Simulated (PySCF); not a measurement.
# diethylsilane (C4H12Si): runs on many settings

Which settings matter for diethylsilane (C4H12Si) (`CC[SiH2]CC`)?

Computed with PySCF 2.14.0, with density-fitted response routines of our own, on a single molecule in the gas phase. Atoms count from 0, in the outputs and in this text.

1 further run of the same task is left out (it didn't finish).

## Step 1: The molecule as given

17 atoms, charge 0, multiplicity 1; geometry from: GFN2-xTB.

Bonds of the start (Å): C0–C1 1.52, C1–Si2 1.90, Si2–C3 1.91, C3–C4 1.53, C0–H5 1.09, C0–H6 1.09, C0–H7 1.09, C1–H8 1.09, C1–H9 1.09, Si2–H10 1.47, Si2–H11 1.47, C3–H12 1.09, C3–H13 1.09, C4–H14 1.09, C4–H15 1.09, C4–H16 1.09.

## Step 2: NMR shieldings: PBE0/pcSseg-1

The job: settings as JSON, then the geometry in Å.

```
{"job": {"kind": "nmr", "xc": "PBE0", "basis": "pcSseg-1"}, "charge": 0, "multiplicity": 1}
C      2.663497     0.103818    -0.166206
C      1.265956     0.338751     0.394375
Si    -0.007196    -0.932622    -0.230792
C     -1.739838    -0.477733     0.418968
C     -2.317260     0.776569    -0.228985
H      2.657579     0.180534    -1.250855
H      3.369817     0.835854     0.223087
H      3.020037    -0.888675     0.098977
H      0.949835     1.350939     0.134567
H      1.313490     0.302916     1.484975
H      0.363725    -2.270609     0.252748
H     -0.028178    -0.943253    -1.700547
H     -2.420752    -1.311073     0.241682
H     -1.707398    -0.334699     1.500426
H     -3.309403     0.996891     0.163438
H     -1.681207     1.638661    -0.039986
H     -2.399702     0.645760    -1.305782
```

Method: GIAO PBE0/pcSseg-1 NMR shielding, non-relativistic, gas phase.

Launch:

```console
> OMP_NUM_THREADS=1 python probes_run.py task.json out
```

This one command runs all jobs of the session in turn.

Standard output:

```text
coarse grid: 13408 points
cycle   1  E = -448.7084677164  dE =  8.242e-02  |g| = 4.456e-01  |ddm| = 3.374e+00
cycle   2  E = -448.6907803934  dE =  1.769e-02  |g| = 5.190e-01  |ddm| = 8.069e-01
cycle   3  E = -448.7617010848  dE = -7.092e-02  |g| = 2.468e-02  |ddm| = 4.515e-01
cycle   4  E = -448.7618358577  dE = -1.348e-04  |g| = 1.019e-02  |ddm| = 3.542e-02
cycle   5  E = -448.7618591442  dE = -2.329e-05  |g| = 3.787e-03  |ddm| = 1.146e-02
cycle   6  E = -448.7618624840  dE = -3.340e-06  |g| = 2.977e-04  |ddm| = 2.746e-03
final grid: 121224 points
cycle   7  E = -448.7912686599  dE = -2.783e-05  |g| = 8.213e-03  |ddm| = 2.047e-02
cycle   8  E = -448.7912614358  dE =  7.224e-06  |g| = 9.782e-03  |ddm| = 1.436e-02
cycle   9  E = -448.7912861399  dE = -2.470e-05  |g| = 3.168e-04  |ddm| = 7.855e-03
cycle  10  E = -448.7912861573  dE = -1.739e-08  |g| = 1.349e-04  |ddm| = 3.824e-04
cycle  11  E = -448.7912861615  dE = -4.207e-09  |g| = 2.906e-05  |ddm| = 1.148e-04
cycle  12  E = -448.7912861617  dE = -1.909e-10  |g| = 5.236e-06  |ddm| = 3.219e-05
converged SCF energy = -448.7912861617

GIAO shielding tensors (ppm)
atom      isotropic    diamagn.    paramagn.     s11        s22        s33       span
  0 C      175.257     245.111     -69.854    167.528    169.827    188.417     20.889
  1 C      181.578     253.965     -72.387    171.963    180.694    192.078     20.115
  2 Si     379.597     881.857    -502.260    342.280    368.912    427.600     85.320
  3 C      180.418     252.732     -72.314    175.257    181.421    184.576      9.320
  4 C      174.879     247.255     -72.376    165.673    171.698    187.265     21.592
  5 H       30.774      29.440       1.334     26.132     29.182     37.009     10.877
  6 H       30.235      27.785       2.450     25.001     27.696     38.006     13.005
  7 H       30.713      28.898       1.815     26.096     29.036     37.008     10.911
  8 H       30.797      33.754      -2.957     25.265     30.723     36.402     11.137
  9 H       31.116      32.845      -1.729     25.826     30.278     37.245     11.419
 10 H       27.598      30.731      -3.133     24.032     26.242     32.520      8.488
 11 H       27.860      31.099      -3.239     24.638     26.771     32.173      7.534
 12 H       31.001      30.728       0.273     25.743     29.174     38.086     12.343
 13 H       31.104      32.439      -1.335     26.993     29.190     37.130     10.137
 14 H       30.267      28.259       2.009     25.073     27.665     38.065     12.992
 15 H       30.716      31.620      -0.903     25.616     30.506     36.027     10.411
 16 H       30.770      30.223       0.547     26.440     28.885     36.985     10.545
```

Run time: 21 s. Hardware: 1 thread of Intel Xeon Platinum 8259CL at 2.50GHz, shared host; peak memory 0.71 GiB.

The references, computed at this level on geometries of the same kind, shield at (ppm): 1H TMS 31.72, 13C TMS 186.9, 29Si TMS 349.2. Their shielding less the atom's gives the shift. The references are single molecules in the gas phase. Atoms listed in one row are averaged.

| atoms | environment | σ (ppm) | δ (ppm) | δ scaled to CDCl3 |
| --- | --- | --- | --- | --- |
| C0, C4 | methyl carbon | 175.1 | 11.9 | 9.7 |
| C1, C3 | sp3 CH2 bonded to Si | 181.0 | 5.9 | 3.9 |
| H10, H11 | hydrogen on a silicon bonded to 2 C | 27.73 | 3.99 | – |
| H5, H6, H7, H14, H15, H16 | hydrogen on a methyl carbon | 30.58 | 1.14 | 1.18 |
| H8, H9, H12, H13 | hydrogen on an sp3 CH2 bonded to Si | 31.00 | 0.71 | 0.78 |
| Si2 | silicon bonded to 2 C, 2 H | 379.6 | -30.4 | – |

The scaled column applies a straight-line fit of computed shieldings to shifts measured in CDCl3 (root-mean-square error 0.16 ppm for H, 1.9 ppm for C).

The run also stored atomic charges by several schemes (e):

| atoms | Mulliken | IAO | Hirshfeld | ESP fit |
| --- | --- | --- | --- | --- |
| C0, C4 | -0.29 | -0.41 | -0.12 | -0.23 |
| C1, C3 | -0.58 | -0.53 | -0.16 | -0.04 |
| Si2 | 0.66 | 0.75 | 0.34 | 0.31 |

Mayer bond orders: C0–C1 1.06, C1–Si2 0.92, Si2–C3 0.92, C3–C4 1.05.

## Step 3: Ultraviolet spectrum: PBE0/def2-SVPD

Same as in step 2 but for these lines:

```diff
@@ -1,2 +1,2 @@
-{"job": {"kind": "nmr", "xc": "PBE0", "basis": "pcSseg-1"}, "charge": 0, "multiplicity": 1}
+{"job": {"kind": "uv", "xc": "PBE0", "basis": "def2-SVPD", "nstates": 6, "ntriplets": 2}, "charge": 0, "multiplicity": 1}
 C      2.663497     0.103818    -0.166206
```

Method: TDDFT PBE0/def2-SVPD, vertical, gas phase, core orbitals frozen in the response.

Standard output:

```text
coarse grid: 13408 points
cycle   1  E = -448.5191748401  dE =  4.174e-02  |g| = 4.248e-01  |ddm| = 4.859e+00
cycle   2  E = -448.5030154800  dE =  1.616e-02  |g| = 4.938e-01  |ddm| = 1.165e+00
cycle   3  E = -448.5691603266  dE = -6.614e-02  |g| = 2.481e-02  |ddm| = 5.707e-01
cycle   4  E = -448.5693098460  dE = -1.495e-04  |g| = 1.110e-02  |ddm| = 6.755e-02
cycle   5  E = -448.5693409642  dE = -3.112e-05  |g| = 3.565e-03  |ddm| = 2.167e-02
cycle   6  E = -448.5693440754  dE = -3.111e-06  |g| = 3.664e-04  |ddm| = 5.509e-03
final grid: 121224 points
cycle   7  E = -448.6285959294  dE = -2.745e-05  |g| = 7.973e-03  |ddm| = 7.756e-02
cycle   8  E = -448.6285888969  dE =  7.032e-06  |g| = 9.497e-03  |ddm| = 2.042e-02
cycle   9  E = -448.6286128802  dE = -2.398e-05  |g| = 2.861e-04  |ddm| = 1.073e-02
cycle  10  E = -448.6286128991  dE = -1.888e-08  |g| = 1.281e-04  |ddm| = 6.430e-04
cycle  11  E = -448.6286129032  dE = -4.042e-09  |g| = 2.527e-05  |ddm| = 2.021e-04
cycle  12  E = -448.6286129033  dE = -1.730e-10  |g| = 4.390e-06  |ddm| = 5.783e-05
converged SCF energy = -448.6286129033

Static polarisability (au): isotropic 77.366, principal 68.655 73.580 89.862

Singlet excitations
state   eV       nm        f      main configurations
  1   7.5059    165.2   0.00570   H->L 0.95
  2   7.6373    162.3   0.01962   H->L+1 0.93
  3   8.0801    153.4   0.02948   H-1->L+1 0.74, H->L+3 0.10
  4   8.0809    153.4   0.00975   H-1->L 0.85
  5   8.2948    149.5   0.00542   H->L+2 0.82, H->L+3 0.10
  6   8.4789    146.2   0.13876   H->L+3 0.72, H-1->L+1 0.10, H->L+2 0.10

Triplet excitations (Tamm-Dancoff, eV): 7.2296 7.3275
```

It took 26 s on 1 thread of Intel Xeon Platinum 8259CL at 2.50GHz, shared host; peak memory 0.82 GiB.

The orbitals next to the gap, with their largest atomic shares:

| orbital | eV | atoms |
| --- | --- | --- |
| HOMO−3 | -9.69 | C4 16 %, C3 16 %, C0 11 % |
| HOMO−2 | -9.08 | Si2 32 %, H11 21 %, H10 19 % |
| HOMO−1 | -8.51 | Si2 24 %, C1 18 %, C3 15 % |
| HOMO | -8.00 | C3 23 %, Si2 20 %, C1 19 % |
| LUMO | 0.68 | Si2 20 %, C4 12 %, C1 10 % |
| LUMO+1 | 0.77 | Si2 16 %, C0 13 %, C3 10 % |
| LUMO+2 | 1.33 | Si2 22 %, H10 10 %, H11 9 % |

With each of the 6 states as a Gaussian band of 0.4 eV half-width at 1/e, the curve within the window shown has maxima at 147 nm (ε 6,500) L/(mol cm). Beyond the last state computed it falls off for lack of states. The curve at chosen wavelengths:

| nm | ε (L/mol/cm) |
| --- | --- |
| 141 | 3327 |
| 143 | 4913 |
| 144 | 5582 |
| 146 | 6395 |
| 147 | 6488 |
| 149 | 6103 |
| 150 | 5701 |
| 152 | 4709 |
| 153 | 4201 |
| 155 | 3289 |
| 156 | 2911 |
| 158 | 2313 |
| 159 | 2083 |
| 161 | 1717 |
| 162 | 1565 |
| 164 | 1290 |
| 165 | 1159 |
| 167 | 906 |
| 168 | 785 |
| 170 | 564 |
| 171 | 466 |
| 173 | 304 |
| 174 | 240 |
| 176 | 142 |
| 177 | 107 |
| 179 | 58 |

Further results of this job:

| property | computed |
| --- | --- |
| dipole moment (D) | 0.68 |
| polarisability (Å³) | 11.46 |
| HOMO–LUMO gap (eV) | 8.68 |
| −ε(HOMO) (eV) | 8.00 |

## Step 4: J couplings: B97-2/LANL2DZ

Same as in step 3 but for these lines:

```diff
@@ -1,2 +1,2 @@
-{"job": {"kind": "uv", "xc": "PBE0", "basis": "def2-SVPD", "nstates": 6, "ntriplets": 2}, "charge": 0, "multiplicity": 1}
+{"job": {"kind": "j", "xc": "B97-2", "basis": "LANL2DZ", "scf": {"damp": 0.9, "max_cycle": 100}}, "charge": 0, "multiplicity": 1}
 C      2.663497     0.103818    -0.166206
```

Method: B97-2/LANL2DZ indirect spin-spin coupling, non-relativistic, gas phase.

Standard output:

```text
damping 0.90 in the first 6 cycles
final grid: 121224 points
cycle   1  E = -163.3407174830  dE = -1.381e+00  |g| = 5.666e-01  |ddm| = 3.870e+00
cycle   2  E = -163.3798403666  dE = -3.912e-02  |g| = 4.591e-01  |ddm| = 1.482e-01
cycle   3  E = -163.4057764720  dE = -2.594e-02  |g| = 3.728e-01  |ddm| = 1.219e-01
cycle   4  E = -163.4230047589  dE = -1.723e-02  |g| = 3.033e-01  |ddm| = 1.004e-01
cycle   5  E = -163.4344808537  dE = -1.148e-02  |g| = 2.474e-01  |ddm| = 8.270e-02
cycle   6  E = -163.4409890776  dE = -6.508e-03  |g| = 2.297e-01  |ddm| = 6.855e-01
cycle   7  E = -163.4396723328  dE =  1.317e-03  |g| = 2.479e-01  |ddm| = 5.782e-01
cycle   8  E = -163.4582366683  dE = -1.856e-02  |g| = 2.054e-02  |ddm| = 2.739e-01
cycle   9  E = -163.4583958485  dE = -1.592e-04  |g| = 2.113e-03  |ddm| = 3.822e-02
cycle  10  E = -163.4583969976  dE = -1.149e-06  |g| = 6.990e-04  |ddm| = 2.842e-03
cycle  11  E = -163.4583971369  dE = -1.393e-07  |g| = 6.129e-05  |ddm| = 8.362e-04
cycle  12  E = -163.4583971383  dE = -1.461e-09  |g| = 1.046e-05  |ddm| = 1.564e-04
cycle  13  E = -163.4583971384  dE = -3.132e-11  |g| = 5.491e-06  |ddm| = 2.420e-05
converged SCF energy = -163.4583971384

Indirect spin-spin couplings (Hz)
  i      j    bonds     total        FC       PSO       DSO        SD
  0 C    1 C    1     39.171    39.118    -0.083     0.136         -
  0 C    2 Si   2      0.011     0.000     0.001     0.002     0.008
  0 C    3 C    3      3.644     3.684    -0.017    -0.022         -
  0 C    5 H    1    135.550   134.137     0.742     0.671         -
  0 C    6 H    1    135.906   134.479     0.770     0.658         -
  0 C    7 H    1    135.388   133.968     0.750     0.670         -
  0 C    8 H    2     -4.207    -4.144     0.175    -0.237         -
  0 C    9 H    2     -4.138    -4.075     0.182    -0.245         -
  0 C   10 H    3      1.018     1.005     0.022    -0.009         -
  0 C   11 H    3      1.523     1.496     0.016     0.011         -
  0 C   12 H    4      0.412     0.505     0.079    -0.172         -
  0 C   13 H    4     -0.293    -0.229     0.063    -0.127         -
  1 C    2 Si   1     -0.129    -0.000     0.029    -0.091    -0.066
  1 C    3 C    2      1.128     1.124    -0.033     0.038         -
  1 C    4 C    3      0.286     0.275    -0.001     0.011         -
  1 C    5 H    2     -3.199    -3.157     0.228    -0.270         -
  1 C    6 H    2     -3.772    -3.718     0.242    -0.295         -
  1 C    7 H    2     -3.162    -3.117     0.227    -0.272         -
  1 C    8 H    1    133.681   131.991     0.954     0.736         -
  1 C    9 H    1    134.106   132.427     0.955     0.724         -
  1 C   10 H    2      1.225     1.119     0.021     0.086         -
  1 C   11 H    2      1.311     1.195     0.026     0.090         -
  1 C   12 H    3      5.664     5.775     0.069    -0.181         -
  1 C   13 H    3      1.295     1.181     0.021     0.094         -
  1 C   14 H    4     -0.401    -0.293     0.065    -0.174         -
  1 C   15 H    4      0.397     0.254    -0.062     0.205         -
  2 Si   3 C    1     -0.134    -0.000     0.024    -0.090    -0.068
  2 Si   4 C    2      0.009     0.000    -0.000     0.002     0.007
  2 Si   5 H    3     -0.003     0.000     0.015    -0.015    -0.002
  2 Si   6 H    3      0.180    -0.000    -0.088     0.269    -0.001
  2 Si   7 H    3     -0.007    -0.000     0.017    -0.021    -0.002
  2 Si   8 H    2      0.046     0.000    -0.006     0.078    -0.026
  2 Si   9 H    2      0.046     0.000    -0.007     0.078    -0.026
  2 Si  10 H    1     -0.202    -0.001     0.152    -0.315    -0.038
  2 Si  11 H    1     -0.211    -0.001     0.158    -0.328    -0.040
  2 Si  12 H    2      0.049     0.000    -0.011     0.086    -0.026
  2 Si  13 H    2      0.050     0.000    -0.010     0.085    -0.025
  2 Si  14 H    3      0.182    -0.000    -0.088     0.270    -0.001
  2 Si  15 H    3      0.003    -0.000     0.017    -0.012    -0.002
  2 Si  16 H    3     -0.005    -0.000     0.015    -0.018    -0.002
  3 C    4 C    1     39.655    39.631    -0.113     0.137         -
  3 C    6 H    4      1.669     1.761     0.067    -0.159         -
  3 C    8 H    3      0.480     0.415    -0.000     0.065         -
  3 C    9 H    3      0.369     0.299     0.012     0.058         -
  3 C   10 H    2      2.080     1.970     0.022     0.088         -
  3 C   11 H    2      0.784     0.677     0.022     0.085         -
  3 C   12 H    1    132.074   130.381     0.995     0.699         -
  3 C   13 H    1    134.312   132.641     0.956     0.715         -
  3 C   14 H    2     -3.920    -3.861     0.235    -0.294         -
  3 C   15 H    2     -3.266    -3.220     0.216    -0.261         -
  3 C   16 H    2     -3.325    -3.272     0.215    -0.268         -
  4 C    8 H    4      0.378     0.282    -0.051     0.148         -
  4 C   10 H    3      6.311     6.403     0.062    -0.153         -
  4 C   11 H    3      2.373     2.336     0.016     0.022         -
  4 C   12 H    2     -4.168    -4.088     0.171    -0.251         -
  4 C   13 H    2     -4.087    -4.018     0.173    -0.242         -
  4 C   14 H    1    135.755   134.329     0.763     0.662         -
  4 C   15 H    1    134.713   133.270     0.750     0.694         -
  4 C   16 H    1    135.567   134.154     0.735     0.678         -
  5 H    6 H    2    -14.676   -12.948     0.906    -2.634         -
  5 H    7 H    2    -14.860   -13.138     0.867    -2.590         -
  5 H    8 H    3      3.069     3.545     0.139    -0.615         -
  5 H    9 H    3     12.268    14.342     0.824    -2.898         -
  5 H   10 H    4     -0.365    -0.125     0.096    -0.336         -
  5 H   11 H    4      0.826     0.401    -0.322     0.746         -
  5 H   12 H    5     -0.345    -0.011     0.238    -0.573         -
  5 H   13 H    5     -0.334     0.065     0.265    -0.664         -
  5 H   14 H    6     -0.394     0.003     0.235    -0.632         -
  6 H    7 H    2    -14.632   -12.898     0.908    -2.642         -
  6 H    8 H    3      3.677     4.132     0.110    -0.566         -
  6 H    9 H    3      3.818     4.270     0.110    -0.563         -
  6 H   10 H    4     -1.163    -0.479     0.339    -1.023         -
  6 H   11 H    4     -1.099    -0.394     0.340    -1.046         -
  6 H   13 H    5     -0.444    -0.104     0.227    -0.567         -
  6 H   14 H    6     -0.337     0.094     0.253    -0.684         -
  6 H   16 H    6     -0.335     0.008     0.204    -0.547         -
  7 H    8 H    3     12.413    14.481     0.816    -2.885         -
  7 H    9 H    3      2.833     3.347     0.165    -0.679         -
  7 H   10 H    4      0.733     0.345    -0.289     0.677         -
  7 H   11 H    4     -0.269    -0.110     0.032    -0.191         -
  7 H   12 H    5     -0.277     0.003     0.214    -0.494         -
  7 H   13 H    5     -0.203     0.005     0.158    -0.366         -
  7 H   14 H    6     -0.360     0.094     0.280    -0.735         -
  7 H   15 H    6     -0.203     0.106     0.217    -0.526         -
  7 H   16 H    6     -0.306    -0.004     0.203    -0.504         -
  8 H    9 H    2    -15.629   -14.288     0.820    -2.161         -
  8 H   10 H    3      8.224     8.976     0.375    -1.128         -
  8 H   11 H    3      0.772     0.905     0.001    -0.135         -
  8 H   12 H    4     -1.111    -0.426     0.350    -1.035         -
  8 H   14 H    5     -0.304     0.070     0.177    -0.551         -
  8 H   15 H    5      1.895     0.574    -0.717     2.038         -
  9 H   10 H    3      1.735     1.798    -0.027    -0.036         -
  9 H   11 H    3      7.976     8.724     0.368    -1.117         -
  9 H   12 H    4     -0.824    -0.291     0.283    -0.817         -
  9 H   13 H    4      0.627     0.083    -0.334     0.878         -
  9 H   14 H    5     -0.320     0.116     0.228    -0.665         -
  9 H   15 H    5      0.191     0.065    -0.094     0.220         -
  9 H   16 H    5     -0.509     0.010     0.281    -0.800         -
 10 H   11 H    2      0.940     0.941     0.046    -0.047         -
 10 H   12 H    3      2.126     2.120    -0.057     0.063         -
 10 H   13 H    3      0.163     0.297     0.041    -0.174         -
 10 H   14 H    4      1.729     2.282     0.355    -0.908         -
 10 H   15 H    4     -0.540    -0.181     0.243    -0.603         -
 11 H   12 H    3      0.326     0.500     0.046    -0.220         -
 11 H   13 H    3      7.683     8.445     0.375    -1.137         -
 11 H   14 H    4     -1.078    -0.359     0.344    -1.063         -
 11 H   15 H    4     -0.270    -0.123     0.006    -0.154         -
 11 H   16 H    4      0.868     0.399    -0.347     0.817         -
 12 H   13 H    2    -15.967   -14.563     0.865    -2.269         -
 12 H   14 H    3      3.968     4.446     0.129    -0.607         -
 12 H   15 H    3     12.766    14.839     0.818    -2.891         -
 12 H   16 H    3      2.902     3.410     0.166    -0.674         -
 13 H   14 H    3      3.583     4.046     0.113    -0.576         -
 13 H   15 H    3      2.973     3.459     0.139    -0.625         -
 13 H   16 H    3     12.012    14.085     0.819    -2.892         -
 14 H   15 H    2    -14.760   -13.074     0.875    -2.561         -
 14 H   16 H    2    -14.689   -12.972     0.893    -2.609         -
 15 H   16 H    2    -14.682   -12.991     0.836    -2.526         -
```

It took 9.3 s on 1 thread of Intel Xeon Platinum 8259CL at 2.50GHz, shared host.

The run ended normally, but its values are not to be used for the molecule: the basis LANL2DZ leaves the core to a potential or lacks core functions, which properties at the nuclei need. Its HOMO lies at -7.72 eV, against -8.04 eV in step 2 (PBE0/pcSseg-1), a different level, so the two don't compare directly.

(Part 1 of 2 ends here.)
